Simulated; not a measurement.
# CH6GeOS: single point in a Gaussian basis in Python

Aim: a single point in a Gaussian basis, for CH6GeOS, run from a script.

All numbers are computed with an electronic-structure code, driven from Python. Level of theory: PBE0/6-31G*.

**1. The structure**

Bond lengths: C1–Ge2 1.878 Å, Ge2–O3 1.778 Å, Ge2–S4 2.296 Å, C1–H5 1.132 Å, C1–H6 1.158 Å, C1–H7 1.115 Å, Ge2–H8 1.527 Å, O3–H9 1.027 Å, S4–H10 1.422 Å. Angles: C1–Ge2–O3 109.0°, C1–Ge2–S4 109.6°, C1–Ge2–H8 110.2°, O3–Ge2–S4 109.8°, O3–Ge2–H8 110.2°, S4–Ge2–H8 108.0°, Ge2–C1–H5 112.4°, Ge2–C1–H6 112.3°, Ge2–C1–H7 112.3°, H5–C1–H6 106.0°, H5–C1–H7 107.4°, H6–C1–H7 106.0°, Ge2–O3–H9 106.3°, Ge2–S4–H10 88.9°.

The script holds or builds the structure itself.

**2. Script**

File energy_ch6geos.py:

```python
# -*- coding: utf-8 -*-
"""Single point of CH6GeOS."""

from pathlib import Path

import dft as az
import numpy as np

BASIS_SET = "6-31G*"
FUNCTIONAL = "pbe0"

GEOMETRY = """
C    -1.11490    0.48500   -0.68170
Ge    0.20770   -0.60420    0.08620
O     0.07940   -0.51150    1.85700
S     2.28300    0.11370   -0.58360
H    -2.16020    0.17320   -0.37860
H    -1.00930    1.59400   -0.36600
H    -1.07450    0.47830   -1.79580
H     0.03580   -2.04880   -0.37930
H     0.82810   -1.10600    2.23170
H     2.00800    1.37500    0.01310
"""

geometry = az.Crystal.molecule()
for line in GEOMETRY.strip().splitlines():
    symbol, *xyz = line.split()
    geometry = geometry.atom(symbol, [float(v) for v in xyz])

setup = (
    geometry.calculation()
    .basis(gaussian=BASIS_SET)
    .functional(FUNCTIONAL)
    .forces()
    .orbitals()
)
out = setup.run(threads=1, runs_dir="ch6geos_runs")
summary = out.report

for key in ("converged", "free_energy_ev", "reference_energy_ev", "n_frozen", "n_occupied", "n_virtual"):
    print(f"{key:22s} {summary[key]}")

symbols = [site.symbol for site in geometry.cartesian_sites]
forces = np.array(summary["forces_ev_ang"])
print("largest force", round(float(np.linalg.norm(forces, axis=1).max()), 4), "eV/A, rms", round(float(np.sqrt((forces ** 2).mean())), 4))

charges = summary["charge_distribution"]
dipole = np.array(charges["dipole_moment_e_ang"]) * 4.803205
print("dipole (D): {:.3f} {:.3f} {:.3f}, length {:.3f}".format(*dipole, np.linalg.norm(dipole)))
print("atom  Mulliken   Lowdin")
for symbol, m, l in zip(symbols, charges["mulliken_charges_e"], charges["lowdin_charges_e"]):
    print(f"{symbol:4s} {m:9.3f} {l:8.3f}")

lines = Path(summary["orbitals_path"]).read_text().splitlines()
field_of = lambda key: [line.split("=")[1].strip() for line in lines if line.startswith(key)]
orbitals = [(27.211386 * float(e), s, float(n)) for e, s, n in zip(field_of("Ene="), field_of("Spin="), field_of("Occup="))]
homo = max(e for e, _, n in orbitals if n > 0.5)
lumo = min(e for e, _, n in orbitals if n < 0.5)
for e, spin, n in sorted(orbitals):
    if homo - 15 < e < lumo + 5:
        print(f"{spin:6s} {e:10.3f} eV  occupation {n:.0f}")
```

**3. The calls as engine input**

The package turns the script's settings into the engine's input:

```yaml
crystal:
  periodic: [false, false, false]
  atoms:
    - { symbol: C, position_ang: [-1.1149, 0.485, -0.6817] }
    - { symbol: Ge, position_ang: [0.2077, -0.6042, 0.0862] }
    - { symbol: O, position_ang: [0.0794, -0.5115, 1.857] }
    - { symbol: S, position_ang: [2.283, 0.1137, -0.5836] }
    - { symbol: H, position_ang: [-2.1602, 0.1732, -0.3786] }
    - { symbol: H, position_ang: [-1.0093, 1.594, -0.366] }
    - { symbol: H, position_ang: [-1.0745, 0.4783, -1.7958] }
    - { symbol: H, position_ang: [0.0358, -2.0488, -0.3793] }
    - { symbol: H, position_ang: [0.8281, -1.106, 2.2317] }
    - { symbol: H, position_ang: [2.008, 1.375, 0.0131] }
basis:
  gaussian:
    orbitals: "6-31G*"
hamiltonian:
  xc: pbe0
output:
  orbitals: {}
  forces: true
```

**4. Running it**

On the command line:

```sh
> python energy_ch6geos.py
```

Output:

```text
converged              True
free_energy_ev         -70513.86910957284
reference_energy_ev    -70513.86910957284
n_frozen               0
n_occupied             [34, 34]
n_virtual              [62, 62]
largest force 3.1109 eV/A, rms 1.0725
dipole (D): -1.149 -0.170 -0.107, length 1.167
atom  Mulliken   Lowdin
C       -0.651   -0.409
Ge       0.439   -0.204
O       -0.685   -0.299
S       -0.284   -0.035
H        0.208    0.167
H        0.196    0.166
H        0.214    0.168
H        0.025    0.004
H        0.425    0.327
H        0.115    0.115
Alpha     -20.234 eV  occupation 2
Alpha     -19.475 eV  occupation 2
Alpha     -14.934 eV  occupation 2
Alpha     -13.011 eV  occupation 2
Alpha     -11.583 eV  occupation 2
Alpha     -11.358 eV  occupation 2
Alpha     -10.926 eV  occupation 2
Alpha     -10.211 eV  occupation 2
Alpha      -9.888 eV  occupation 2
Alpha      -8.955 eV  occupation 2
Alpha      -8.237 eV  occupation 2
Alpha      -7.178 eV  occupation 2
Alpha       0.336 eV  occupation 0
Alpha       0.580 eV  occupation 0
Alpha       0.881 eV  occupation 0
Alpha       1.792 eV  occupation 0
Alpha       2.661 eV  occupation 0
Alpha       3.217 eV  occupation 0
Alpha       3.809 eV  occupation 0
Alpha       4.054 eV  occupation 0
Alpha       4.427 eV  occupation 0
```

Run time: 5.9 s. Hardware: 1 thread of Arm Neoverse V1, shared host; peak memory 0.27 GiB.

Lines on the test bed's own set-up are left out of the output.

A comment line of the script is reworded here; the code is as run.

**5. The run's own record**

From the engine's report, whether the script printed it or not:

| item | value |
| --- | --- |
| SCF cycles in all | 18 |
| orbitals | 96 |
| total energy (eV) | -70513.86911 |

**6. Orbitals and fields**

Orbitals, density, ELF and potential are computed afterwards from the orbital file.

Frontier orbitals at PBE0/6-31G*, with the share of their density that lies nearest to each atom:

```
orbital  energy (eV)                     lies on
 HOMO-1        -8.24    O3 43 %; S4 33 %; H8 9 %
   HOMO        -7.18            S4 82 %; H10 8 %
   LUMO         0.34  S4 27 %; Ge2 25 %; O3 13 %
```

ELF in a plane through or near 4 of the atoms.

Ten even steps from ' ' (0.00) to '@' (1.00):
```
                                                        
                                                        
                                                        
                ....::--::..                            
            ....--**##%%**::..                          
        ..::--==**@@@@@@%%==..                          
        ::--++++**%%@@@@##::        ..                  
        ::==++++++====--::..  ..::====--....            
        ..::::::::::----::::::==++####**--::            
                  ..::......--####==--++==::            
              ....--==......::####..==****==..          
          --####++****++::..::****%%@@@@@@%%--..        
        ::##@@@@%%######++....::--%%@@@@@@@@**::        
        ..++%%@@****####**::      ++@@@@@@@@++..        
          ..----::--==++==..      ::++####++            
                    ....                                
                                                        
                                                        
                                                        
                                                        
```
The map spans 9.6 Å across and 9.4 Å up, centred on the molecule. Atoms in the plane (x, y in Å): C1 (1.4, 0.0), H5 (1.9, -1.0), H9 (-2.2, -1.3), H10 (-1.1, 2.1).

log10 of the density (e/Å³) in the same plane.

Values, 10 rows by 14 columns:
```
-4.0 -4.0 -4.0 -4.0 -4.0 -4.0 -4.0 -4.0 -4.0 -4.0 -4.0 -4.0 -4.0 -4.0
-4.0 -4.0 -3.6 -2.8 -2.4 -2.2 -2.3 -2.9 -3.7 -4.0 -4.0 -4.0 -4.0 -4.0
-4.0 -3.7 -2.6 -1.8 -1.1 -0.7 -1.0 -1.9 -2.8 -3.5 -4.0 -4.0 -4.0 -4.0
-4.0 -3.2 -2.1 -1.3 -0.5  0.0 -0.5 -1.5 -1.8 -1.8 -2.1 -2.9 -4.0 -4.0
-4.0 -3.4 -2.4 -1.6 -1.1 -0.8 -0.7 -0.8 -0.4 -0.2 -0.8 -1.9 -3.2 -4.0
-4.0 -3.8 -2.6 -1.6 -0.8 -0.4  0.1 -0.2  0.1  0.5 -0.4 -1.6 -2.9 -4.0
-4.0 -3.5 -2.1 -0.7  0.0  0.3 -0.2 -0.8 -0.8 -0.1 -0.4 -1.7 -3.0 -4.0
-4.0 -4.0 -2.8 -1.7 -1.1 -0.9 -1.2 -1.9 -2.2 -1.9 -2.0 -2.7 -3.9 -4.0
-4.0 -4.0 -4.0 -3.6 -3.1 -2.9 -3.0 -3.5 -3.8 -3.8 -3.9 -4.0 -4.0 -4.0
-4.0 -4.0 -4.0 -4.0 -4.0 -4.0 -4.0 -4.0 -4.0 -4.0 -4.0 -4.0 -4.0 -4.0
```
The map spans 9.6 Å across and 9.4 Å up, centred on the molecule. Atoms in the plane (x, y in Å): C1 (1.4, 0.0), H5 (1.9, -1.0), H9 (-2.2, -1.3), H10 (-1.1, 2.1).

On the surface of density 0.002 e/bohr³ the electrostatic potential runs from -1.41 V near O3 to 2.14 V near H9.

**7. Outcome**

| quantity | value |
| --- | --- |
| total energy | -70513.8691 eV |
| largest force | 3.111 eV/Å |
| dipole moment | 1.17 D |
| HOMO-LUMO gap of the mean field (PBE0/6-31G*) | 7.51 eV |

What this shows: Forces reach 3.11 eV/Å, so the atoms aren't at rest. Notes:
- The geometry is a force-field or estimated start, not a minimum of this method, and the basis set is short of its limit.
- The Löwdin charges here are taken after orthogonalising the functions within each atom; they differ from plain Löwdin charges, and their signs can be unphysical.
- Alpha marks a spatial orbital of a restricted run, filled by both spins.
- Levels such as HOMO and LUMO are orbital energies: with these approximate functionals they aren't the ionisation energy and electron affinity, and their gap isn't the fundamental gap.
